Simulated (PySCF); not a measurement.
# C3H7FGeSi: runs on many settings, part 2 of 2

PySCF 2.14.0. Atoms count from 0. Earlier steps stand in the parts before.

### 4 Indirect couplings: BHandHLYP/cc-pVDZ

The job: settings as JSON, then the geometry in Å.

```
{"job": {"kind": "j", "xc": "BHandHLYP", "basis": "cc-pVDZ", "scf": {"max_cycle": 88}}, "charge": 0, "multiplicity": 1}
C      2.561368     0.480570     0.579200
C      1.783355    -0.010410     0.008862
Si     0.586214    -0.759032    -0.876708
C     -0.809258     0.240969    -0.780567
Ge    -1.463247     0.350103     0.857846
F     -1.828768    -1.133215     1.264367
H      3.243679     0.907386     1.079129
H      0.967520    -0.804982    -2.143949
H      0.352146    -1.959323    -0.385993
H     -1.511273    -0.120838    -1.363189
H     -0.602345     1.143342    -1.101729
H     -0.611761     0.702580     1.851471
H     -2.671581     0.963290     0.995305
```

Level: BHandHLYP/cc-pVDZ indirect spin-spin coupling, non-relativistic, gas phase.

What it wrote:

```text
final grid: 107800 points
cycle   1  E = -2584.3844130498  dE =  1.514e+00  |g| = 7.009e-01  |ddm| = 7.630e+00
cycle   2  E = -2584.4054548149  dE = -2.104e-02  |g| = 6.732e-01  |ddm| = 2.461e+00
cycle   3  E = -2584.4842992292  dE = -7.884e-02  |g| = 7.343e-02  |ddm| = 1.056e+00
cycle   4  E = -2584.4852479558  dE = -9.487e-04  |g| = 2.502e-02  |ddm| = 1.468e-01
cycle   5  E = -2584.4853926146  dE = -1.447e-04  |g| = 8.119e-03  |ddm| = 5.649e-02
cycle   6  E = -2584.4854079991  dE = -1.538e-05  |g| = 1.776e-03  |ddm| = 1.344e-02
cycle   7  E = -2584.4854087485  dE = -7.494e-07  |g| = 4.552e-04  |ddm| = 3.897e-03
cycle   8  E = -2584.4854088052  dE = -5.669e-08  |g| = 9.837e-05  |ddm| = 1.049e-03
cycle   9  E = -2584.4854088085  dE = -3.279e-09  |g| = 2.178e-05  |ddm| = 2.871e-04
cycle  10  E = -2584.4854088087  dE = -1.860e-10  |g| = 6.066e-06  |ddm| = 6.535e-05
converged SCF energy = -2584.4854088087

Indirect spin-spin couplings (Hz)
  i      j    bonds     total        FC       PSO       DSO        SD
  0 C    1 C    1     52.833    51.659     0.995     0.178         -
  0 C    2 Si   2     -7.143    -6.398    -0.477     0.095    -0.362
  0 C    3 C    3      1.860     1.961    -0.064    -0.037         -
  0 C    6 H    1    133.730   135.631    -2.798     0.898         -
  0 C    7 H    3      3.620     3.630     0.418    -0.428         -
  0 C    8 H    3      3.725     3.718     0.422    -0.414         -
  0 C    9 H    4      0.332     0.519     0.285    -0.472         -
  0 C   11 H    5      0.680     0.452    -0.161     0.390         -
  0 C   12 H    5     -0.392     0.078     0.103    -0.573         -
  1 C    2 Si   1    -93.355   -93.844     1.540    -0.174    -0.877
  1 C    3 C    2      3.416     3.377    -0.039     0.077         -
  1 C    5 F    4      0.272     0.331     0.079    -0.107    -0.031
  1 C    6 H    2      8.965     5.015     5.575    -1.625         -
  1 C    7 H    2      0.153     0.380    -0.093    -0.134         -
  1 C    8 H    2      0.361     0.580    -0.102    -0.117         -
  1 C    9 H    3      7.233     7.449     0.218    -0.434         -
  1 C   10 H    3      1.741     1.499    -0.029     0.271         -
  1 C   11 H    4      0.583     0.162    -0.127     0.549         -
  1 C   12 H    4     -0.563     0.068     0.104    -0.735         -
  2 Si   3 C    1    -64.097   -64.558     1.830    -0.210    -1.159
  2 Si   5 F    3     -4.552    -5.227     0.701    -0.044     0.018
  2 Si   6 H    3     -2.723    -2.795    -0.235     0.380    -0.073
  2 Si   7 H    1   -174.478  -175.154     1.791    -0.502    -0.612
  2 Si   8 H    1   -189.572  -190.117     1.761    -0.567    -0.649
  2 Si   9 H    2      7.263     7.184     0.331    -0.043    -0.210
  2 Si  10 H    2      7.959     7.800     0.346    -0.025    -0.162
  2 Si  11 H    3     -2.188    -2.301    -0.007     0.081     0.039
  2 Si  12 H    3     -5.955    -6.593    -0.132     0.783    -0.013
  3 C    5 F    2     21.575    21.143    -0.510    -0.402     1.344
  3 C    6 H    4     -1.161    -1.053     0.131    -0.238         -
  3 C    7 H    2      1.397     1.421    -0.018    -0.006         -
  3 C    8 H    2      2.314     2.369    -0.014    -0.040         -
  3 C    9 H    1    113.029   109.248     1.655     2.125         -
  3 C   10 H    1    112.357   108.555     1.683     2.119         -
  3 C   11 H    2      7.559     8.724    -0.031    -1.134         -
  3 C   12 H    2      5.250     6.395    -0.033    -1.112         -
  5 F    6 H    6     -0.541    -0.001     0.489    -1.000    -0.028
  5 F    8 H    4      6.411     4.927    -0.541     2.046    -0.022
  5 F    9 H    3      0.956     0.019     1.094    -0.274     0.117
  5 F   10 H    3     19.523    23.698     0.114    -4.164    -0.125
  5 F   11 H    2     38.548    40.407     2.213    -2.988    -1.084
  5 F   12 H    2     42.047    43.835     2.216    -2.958    -1.047
  6 H    7 H    4     -2.399    -1.716     0.941    -1.624         -
  6 H    8 H    4     -2.327    -1.670     0.925    -1.583         -
  6 H    9 H    5     -0.872    -0.147     0.941    -1.665         -
  6 H   11 H    6      0.793    -0.081     0.042     0.832         -
  6 H   12 H    6     -1.357    -0.018     0.456    -1.796         -
  7 H    8 H    2     -0.919     1.397     0.509    -2.824         -
  7 H    9 H    3      3.220     2.902     0.140     0.177         -
  7 H   10 H    3      3.110     2.865     0.186     0.059         -
  7 H   11 H    4     -1.864    -0.295     0.573    -2.142         -
  8 H    9 H    3      1.451     1.350     0.273    -0.172         -
  8 H   10 H    3      7.354     9.150     1.269    -3.065         -
  8 H   11 H    4     -0.618    -0.101     0.129    -0.646         -
  8 H   12 H    4     -3.124    -0.252     0.626    -3.498         -
  9 H   10 H    2    -10.973   -12.803     3.024    -1.194         -
  9 H   11 H    3      1.883     6.955     1.278    -6.349         -
  9 H   12 H    3      1.507     2.570     0.177    -1.241         -
 10 H   11 H    3     -2.132    -0.280     0.425    -2.277         -
 10 H   12 H    3     -1.267     0.370     0.378    -2.015         -
 11 H   12 H    2      6.093    12.691     0.615    -7.214         -
```

Wall time 32 s (1 thread of Intel Xeon Platinum 8488C, shared host); peak memory 0.76 GiB.

All coordinates were scaled by 0.9, so these values belong to a distorted geometry and are kept out of the summary. Its HOMO lies at -9.68 eV, against -8.33 eV in step 2 (PBE0/pcSseg-1), a different level, so the two don't compare directly.

### 5 NMR shieldings: X3LYP/pcSseg-1

The job: settings as JSON, then the geometry in Å.

```
{"job": {"kind": "nmr", "xc": "X3LYP", "basis": "pcSseg-1", "pop": true}, "charge": 0, "multiplicity": 1}
C      2.845964     0.533967     0.643555
C      1.981506    -0.011567     0.009847
Si     0.651349    -0.843369    -0.974120
C     -0.899175     0.267743    -0.867297
Ge    -1.625830     0.389003     0.953162
F     -2.031964    -1.259128     1.404852
H      3.604088     1.008207     1.199032
H      1.075022    -0.894425    -2.382166
H      0.391273    -2.177026    -0.428881
H     -1.679192    -0.134265    -1.514654
H     -0.669272     1.270380    -1.224143
H     -0.679734     0.780645     2.057190
H     -2.968423     1.070322     1.105894
```

With the program's defaults for keys left out, this is: GIAO X3LYP/pcSseg-1 NMR shielding, non-relativistic, gas phase.

What it wrote:

```text
coarse grid: 51976 points
cycle   1  E = -2584.2828124522  dE = -2.982e-01  |g| = 1.186e+00  |ddm| = 3.419e+00
cycle   2  E = -2584.0565414489  dE =  2.263e-01  |g| = 1.673e+00  |ddm| = 1.761e+00
cycle   3  E = -2584.4319690548  dE = -3.754e-01  |g| = 2.814e-01  |ddm| = 1.183e+00
cycle   4  E = -2584.4432953599  dE = -1.133e-02  |g| = 7.721e-02  |ddm| = 1.997e-01
cycle   5  E = -2584.4438989982  dE = -6.036e-04  |g| = 4.113e-02  |ddm| = 7.056e-02
cycle   6  E = -2584.4443104592  dE = -4.115e-04  |g| = 7.783e-03  |ddm| = 2.930e-02
cycle   7  E = -2584.4443230571  dE = -1.260e-05  |g| = 3.138e-03  |ddm| = 8.500e-03
cycle   8  E = -2584.4443256360  dE = -2.579e-06  |g| = 3.977e-04  |ddm| = 2.924e-03
final grid: 107800 points
cycle   9  E = -2584.4443965681  dE = -2.332e-08  |g| = 5.230e-04  |ddm| = 1.359e-03
cycle  10  E = -2584.4443964686  dE =  9.956e-08  |g| = 8.490e-04  |ddm| = 9.609e-04
cycle  11  E = -2584.4443966127  dE = -1.441e-07  |g| = 1.863e-04  |ddm| = 6.287e-04
cycle  12  E = -2584.4443966209  dE = -8.268e-09  |g| = 2.421e-05  |ddm| = 1.311e-04
cycle  13  E = -2584.4443966211  dE = -1.069e-10  |g| = 7.650e-06  |ddm| = 2.262e-05
converged SCF energy = -2584.4443966211

GIAO shielding tensors (ppm)
atom      isotropic    diamagn.    paramagn.     s11        s22        s33       span
  0 C       79.031     260.447    -181.416     -6.993     -4.148    248.233    255.226
  1 C       96.567     258.458    -161.891     -3.354      4.438    288.616    291.970
  2 Si     406.937     879.682    -472.745    387.630    397.083    436.096     48.466
  3 C      180.165     256.676     -76.512    168.927    182.825    188.742     19.815
  4 Ge    1262.126    2754.262   -1492.135   1110.036   1242.524   1433.819    323.783
  5 F      422.547     476.845     -54.297    378.953    424.629    464.060     85.106
  6 H       29.911      33.506      -3.595     24.744     25.078     39.910     15.165
  7 H       27.100      27.890      -0.790     23.155     25.317     32.827      9.672
  8 H       27.155      28.904      -1.749     23.753     25.803     31.909      8.156
  9 H       31.221      30.295       0.926     26.150     28.757     38.755     12.605
 10 H       31.680      31.758      -0.078     27.009     28.720     39.312     12.304
 11 H       26.030      29.483      -3.453     20.403     21.480     36.207     15.804
 12 H       26.028      27.791      -1.763     19.306     21.279     37.499     18.193
```

Run time: 25 s. Hardware: 1 thread of Intel Xeon Platinum 8488C, shared host; peak memory 0.73 GiB.

In short: δ C0 103.1, C1 85.6, C3 2.0, Si2 -71.7, H11 5.78, H7 4.68 ppm (means over like atoms).

### 6 Ultraviolet spectrum: revPBE/def2-SVPD

Settings changed since step 5:

```diff
@@ -1,2 +1,2 @@
-{"job": {"kind": "nmr", "xc": "X3LYP", "basis": "pcSseg-1", "pop": true}, "charge": 0, "multiplicity": 1}
+{"job": {"kind": "uv", "xc": "revPBE", "basis": "def2-SVPD", "nstates": 3, "ntriplets": 2, "tda": false, "grid": 0, "scf": {"max_cycle": 51}}, "charge": 0, "multiplicity": 1}
 C      2.845964     0.533967     0.643555
```

With the program's defaults for keys left out, this is: TDDFT revPBE/def2-SVPD, vertical, gas phase, core orbitals frozen in the response.

What it wrote:

```text
final grid: 12760 points
cycle   1  E = -2583.8001697857  dE = -2.639e-01  |g| = 9.337e-01  |ddm| = 7.917e+00
cycle   2  E = -2583.2743060265  dE =  5.259e-01  |g| = 1.932e+00  |ddm| = 3.022e+00
cycle   3  E = -2583.9356618282  dE = -6.614e-01  |g| = 3.657e-01  |ddm| = 1.872e+00
cycle   4  E = -2583.9597598366  dE = -2.410e-02  |g| = 1.003e-01  |ddm| = 5.098e-01
cycle   5  E = -2583.9594006914  dE =  3.591e-04  |g| = 1.077e-01  |ddm| = 2.063e-01
cycle   6  E = -2583.9622711569  dE = -2.870e-03  |g| = 1.899e-02  |ddm| = 1.163e-01
cycle   7  E = -2583.9623726344  dE = -1.015e-04  |g| = 5.969e-03  |ddm| = 3.148e-02
cycle   8  E = -2583.9623816042  dE = -8.970e-06  |g| = 1.100e-03  |ddm| = 8.428e-03
cycle   9  E = -2583.9623819179  dE = -3.138e-07  |g| = 2.970e-04  |ddm| = 1.977e-03
cycle  10  E = -2583.9623819371  dE = -1.918e-08  |g| = 6.378e-05  |ddm| = 5.433e-04
cycle  11  E = -2583.9623819381  dE = -9.436e-10  |g| = 3.062e-05  |ddm| = 1.447e-04
converged SCF energy = -2583.9623819381

Static polarisability (au): isotropic 91.445, principal 74.260 94.225 105.851

Singlet excitations
state   eV       nm        f      main configurations
  1   6.0324    205.5   0.00106   H-1->L 0.72, H->L+1 0.16, H->L 0.11
  2   6.1507    201.6   0.01821   H->L 0.43, H-1->L+1 0.37, H-1->L 0.11
  3   6.1654    201.1   0.00664   H->L+1 0.66, H-1->L+1 0.16, H-1->L 0.11

Triplet excitations (Tamm-Dancoff, eV): 5.0197 5.4252
```

It took 21 s on 1 thread of Intel Xeon Platinum 8488C, shared host; peak memory 0.67 GiB.

It converged, yet the result is unsound: grid level 0 is too coarse. Its HOMO lies at -7.07 eV, against -8.35 eV in step 3 (PBE0/def2-SVPD), a different level, so the two don't compare directly.

### 7 Comparing the runs: NMR shifts

Shifts (ppm) of some atoms, chosen among heavy atoms and hydrogens apart, means over like atoms, with basis size and wall time:

| run | C0 | C1 | C3 | H7 | H6 | Si2 | F5 | functions | time |
| --- | --- | --- | --- | --- | --- | --- | --- | --- | --- |
| PBE0/pcSseg-1 | 105.7 | 86.5 | 0.3 | 4.77 | 1.99 | -68.7 | -255.7 | 168 | 29 s |
| X3LYP/pcSseg-1 | 103.1 | 85.6 | 2.0 | 4.68 | 1.90 | -71.7 | -255.5 | 168 | 25 s |

### 8 Results

This closing draws on all 2 parts.

```
                                                              quantity                                            value
                                ¹³C shifts against TMS (PBE0/pcSseg-1)                             105.7, 86.5, 0.3 ppm
¹H shifts against TMS (PBE0/pcSseg-1, means over atoms taken as alike)                       5.78, 4.77, 1.99, 0.36 ppm
                               ²⁹Si shifts against TMS (PBE0/pcSseg-1)                                        -68.7 ppm
                             ⁷³Ge shifts against GeMe4 (PBE0/pcSseg-1)                                           44 ppm
                              ¹⁹F shifts against CFCl3 (PBE0/pcSseg-1)                                       -255.7 ppm
                                       lowest singlet (PBE0/def2-SVPD)                      6.16 eV (201 nm), f = 0.000
                              brightest single state of those computed                      state 6, 7.49 eV, f = 0.098
                                                        lowest triplet                                          4.99 eV
                                             range of the shift of Si2                               -71.7 to -68.7 ppm
                                         property runs in this session  5, of which 0 failed and 2 gave unsound results
```

Single values in the summary come from the first sound run of each kind (PBE0/pcSseg-1; PBE0/def2-SVPD), which need not be the best level. At PBE0/pcSseg-1: The largest span, 317 ppm, is at Ge4, where the paramagnetic term is -1468 ppm. The lowest singlet, at 6.16 eV, is HOMO−1→LUMO 0.54, HOMO→LUMO+2 0.15 and is dark; of the 6 states computed, the strongest absorption comes from state 6 at 7.49 eV (the last computed, so partners may be missing). The lowest triplet lies 1.17 eV below the lowest singlet (triplets in Tamm-Dancoff, singlets in full TDDFT). Among the atoms with a shift in every run: In ppm, Si2 moves most: its shift spreads over 2.9 ppm, from -71.7 (X3LYP/pcSseg-1) to -68.7 (PBE0/pcSseg-1). Spin-orbit coupling is left out, which matters for shieldings and couplings at and beside the heavy atoms.
